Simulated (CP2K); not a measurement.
# CsBr (SMILES [Br][Cs]): PBE/DZVP-MOLOPT-SR-GTH (core potential)

What is the energy change on altering one bond length of CsBr at PBE/DZVP-MOLOPT-SR-GTH (core potential)? 

Program for the calculation: CP2K 2026.2.

**1. Starting point**

The species is CsBr (2 atoms), meant as a singlet with charge 0. As SMILES, `[Br][Cs]`. The bond length is the measured one.

Bond lengths: Br1–Cs2 3.072 Å.

**2. The energy at PBE/DZVP-MOLOPT-SR-GTH (core potential)**

Input file mol.inp:

```
&GLOBAL
  PROJECT_NAME mol
  RUN_TYPE ENERGY
  PRINT_LEVEL MEDIUM
&END GLOBAL
&FORCE_EVAL
  METHOD QUICKSTEP
  &DFT
    BASIS_SET_FILE_NAME BASIS_MOLOPT
    POTENTIAL_FILE_NAME GTH_POTENTIALS
    &QS
      METHOD GPW
      EPS_DEFAULT 1.0E-10
    &END QS
    &MGRID
      CUTOFF 400
      REL_CUTOFF 50
      NGRIDS 4
    &END MGRID
    &POISSON
      PERIODIC NONE
      POISSON_SOLVER MULTIPOLE
    &END POISSON
    &SCF
      SCF_GUESS ATOMIC
      EPS_SCF 1.0E-06
      MAX_SCF 50
      &OT
        MINIMIZER DIIS
        PRECONDITIONER FULL_ALL
      &END OT
      &OUTER_SCF
        EPS_SCF 1.0E-06
        MAX_SCF 5
      &END OUTER_SCF
    &END SCF
    &XC
      &XC_FUNCTIONAL PBE
      &END XC_FUNCTIONAL
    &END XC
    &PRINT
      &MOMENTS
        PERIODIC F
        REFERENCE COM
        MAX_MOMENT 1
      &END MOMENTS
      &MO_CUBES
        NLUMO 5
        NHOMO -1
        WRITE_CUBE F
      &END MO_CUBES
      &HIRSHFELD OFF
      &END HIRSHFELD
    &END PRINT
  &END DFT
  &SUBSYS
    &CELL
      ABC 9.4 9.4 12.5
      PERIODIC NONE
    &END CELL
    &COORD
      Br     0.000000     0.000000     0.000000
      Cs     0.000000     0.000000     3.072251
    &END COORD
    &TOPOLOGY
      &CENTER_COORDINATES
      &END CENTER_COORDINATES
    &END TOPOLOGY
    &KIND Br
      BASIS_SET DZVP-MOLOPT-SR-GTH-q7
      POTENTIAL GTH-PBE-q7
    &END KIND
    &KIND Cs
      BASIS_SET DZVP-MOLOPT-SR-GTH-q9
      POTENTIAL GTH-PBE-q9
    &END KIND
  &END SUBSYS
&END FORCE_EVAL
```

Launch:

```bash
OMP_NUM_THREADS=1 cp2k.psmp -i mol.inp -o mol.out
```

The log of the run:

```text
CP2K| version string:                                       CP2K version 2026.2
[...]
 GLOBAL| Method name                                                        CP2K
[...]
 GLOBAL| Run type                                                         ENERGY
[...]
 DFT| Spin restricted Kohn-Sham (RKS) calculation                            RKS
 DFT| Multiplicity                                                             1
[...]
 DFT| Charge                                                                   0
[...]
 FUNCTIONAL| PBE:
 QS| Method:                                                                 GPW
[...]
 QS| Density cutoff [a.u.]:                                                200.0
[...]
 QS| Relative density cutoff [a.u.]:                                        25.0
[...]
                             - Atoms:                                          2
[...]
                             - Spherical basis functions:                     27
[...]
 Number of electrons:                                                         16
[...]
     1 OT DIIS     0.15E+00    1.3     0.41438461       -32.3411111998 -3.23E+01
[...]
    38 OT DIIS     0.15E+00    1.4     0.00000098       -33.6169503206 -9.24E-11
  *** SCF run converged in    38 steps ***
[...]
  Overlap energy of the core charge distribution:               0.00000000000003
  Self energy of the core charge distribution:                -69.95950835992178
  Core Hamiltonian energy:                                     14.46747510631143
  Hartree energy:                                              27.72646649665654
  Exchange-correlation energy:                                 -5.85138356362453
  Total energy:                                               -33.61695032057832
[...]
                     Mulliken Population Analysis
 #  Atom  Element  Kind  Atomic population                           Net charge
       1     Br       1          7.776182                             -0.776182
       2     Cs       2          8.223818                              0.776182
 # Total charge                             16.000000                 -0.000000
[...]
  Dipole moment [Debye]
    X= -0.1186829E-05 Y= -0.1355171E-04 Z=  0.1090828E+02  Total=     10.9082831
[...]
 HOMO - LUMO gap [eV] :    2.639300
 ENERGY| Total FORCE_EVAL ( QS ) energy [hartree]            -33.616950320578319
[...]
```

Run time: 2.2 min. Hardware: 1 thread of Arm Neoverse V2, shared host; peak memory 0.92 GiB.

**3. The distorted shape at the same level**

Input file mol.inp:

```
&GLOBAL
 PROJECT_NAME mol
 RUN_TYPE ENERGY
 PRINT_LEVEL MEDIUM
&END GLOBAL
&FORCE_EVAL
 METHOD QUICKSTEP
 &DFT
  BASIS_SET_FILE_NAME BASIS_MOLOPT
  POTENTIAL_FILE_NAME GTH_POTENTIALS
  &QS
   METHOD GPW
   EPS_DEFAULT 1.0E-10
  &END QS
  &MGRID
   CUTOFF 400
   REL_CUTOFF 50
   NGRIDS 4
  &END MGRID
  &POISSON
   PERIODIC NONE
   POISSON_SOLVER MULTIPOLE
  &END POISSON
  &SCF
   SCF_GUESS ATOMIC
   EPS_SCF 1.0E-06
   MAX_SCF 150
   ADDED_MOS 5
   &DIAGONALIZATION
    ALGORITHM STANDARD
   &END DIAGONALIZATION
   &MIXING
    METHOD PULAY_MIXING
    ALPHA 0.2
    NBUFFER 8
   &END MIXING
  &END SCF
  &XC
   &XC_FUNCTIONAL PBE
   &END XC_FUNCTIONAL
  &END XC
  &PRINT
   &MOMENTS
    PERIODIC F
    REFERENCE COM
    MAX_MOMENT 1
   &END MOMENTS
   &MO ON
    ENERGIES T
    OCCUPATION_NUMBERS T
    NDIGITS 6
    &EACH
     QS_SCF 0
    &END EACH
    ADD_LAST NUMERIC
   &END MO
   &HIRSHFELD OFF
   &END HIRSHFELD
  &END PRINT
 &END DFT
 &SUBSYS
  &CELL
   ABC 9.4 9.4 14.9
   PERIODIC NONE
  &END CELL
  &COORD
   UNIT bohr
   Br     0.0000000     0.0000000    -4.6446615
   Cs     0.0000000     0.0000000     5.8057130
  &END COORD
  &TOPOLOGY
   &CENTER_COORDINATES
   &END CENTER_COORDINATES
  &END TOPOLOGY
  &KIND Br
   BASIS_SET DZVP-MOLOPT-SR-GTH-q7
   POTENTIAL GTH-PBE-q7
  &END KIND
  &KIND Cs
   BASIS_SET DZVP-MOLOPT-SR-GTH-q9
   POTENTIAL GTH-PBE-q9
  &END KIND
 &END SUBSYS
&END FORCE_EVAL
```

Launch:

```bash
OMP_NUM_THREADS=1 cp2k.psmp -i mol.inp > mol.out 2>&1
```

The log of the run:

```text
CP2K| version string:                                       CP2K version 2026.2
[...]
 GLOBAL| Method name                                                        CP2K
[...]
 GLOBAL| Run type                                                         ENERGY
[...]
 DFT| Spin restricted Kohn-Sham (RKS) calculation                            RKS
 DFT| Multiplicity                                                             1
[...]
 DFT| Charge                                                                   0
[...]
 FUNCTIONAL| PBE:
 QS| Method:                                                                 GPW
[...]
 QS| Density cutoff [a.u.]:                                                200.0
[...]
 QS| Relative density cutoff [a.u.]:                                        25.0
[...]
                             - Atoms:                                          2
[...]
                             - Spherical basis functions:                     27
[...]
 Number of electrons:                                                         16
[...]
     1 NoMix/Diag. 0.20E+00    1.6     0.81640204       -33.4661458104 -3.35E+01
[...]
    22 Pulay/Diag. 0.20E+00    1.9     0.00000083       -33.5546798530  4.47E-07
  *** SCF run converged in    22 steps ***
[...]
  Overlap energy of the core charge distribution:               0.00000000000000
  Self energy of the core charge distribution:                -69.95950835992178
  Core Hamiltonian energy:                                     14.30151138854590
  Hartree energy:                                              27.87913477575567
  Exchange-correlation energy:                                 -5.77581765742269
  Total energy:                                               -33.55467985304291
[...]
                     Mulliken Population Analysis
 #  Atom  Element  Kind  Atomic population                           Net charge
       1     Br       1          7.727763                             -0.727763
       2     Cs       2          8.272237                              0.727763
 # Total charge                             16.000000                  0.000000
[...]
  Dipole moment [Debye]
    X= -0.3176203E-07 Y= -0.3129790E-07 Z=  0.2021549E+02  Total=     20.2154896
 ENERGY| Total FORCE_EVAL ( QS ) energy [hartree]            -33.554679853042906
[...]
```

Run time: 42 s. Hardware: 1 thread of Arm Neoverse V2, shared host; peak memory 1.7 GiB.

**4. Outcome**

Level: PBE/DZVP-MOLOPT-SR-GTH (core potential).

| quantity | value |
| --- | --- |
| first shape: total energy | -33.61695 Eh |
| first shape: dipole moment | 10.91 D |
| first shape: HOMO energy | -4.18 eV |
| first shape: LUMO energy | -1.54 eV |
| first shape: HOMO–LUMO gap | 2.64 eV |
| distorted shape: total energy | -33.55468 Eh |
| distorted shape: dipole moment | 20.22 D |
| distorted shape: HOMO energy | -2.86 eV |
| distorted shape: LUMO energy | -2.78 eV |
| distorted shape: HOMO–LUMO gap | 0.08 eV |
| energy change with the Br1–Cs2 bond stretched from 3.072 to 5.530 Å | 1.694 eV |

In words: With the Br1–Cs2 bond stretched from 3.072 to 5.530 Å the energy rises by 1.69 eV (163 kJ/mol). The first shape isn't relaxed at this level, so the change isn't measured from a minimum.
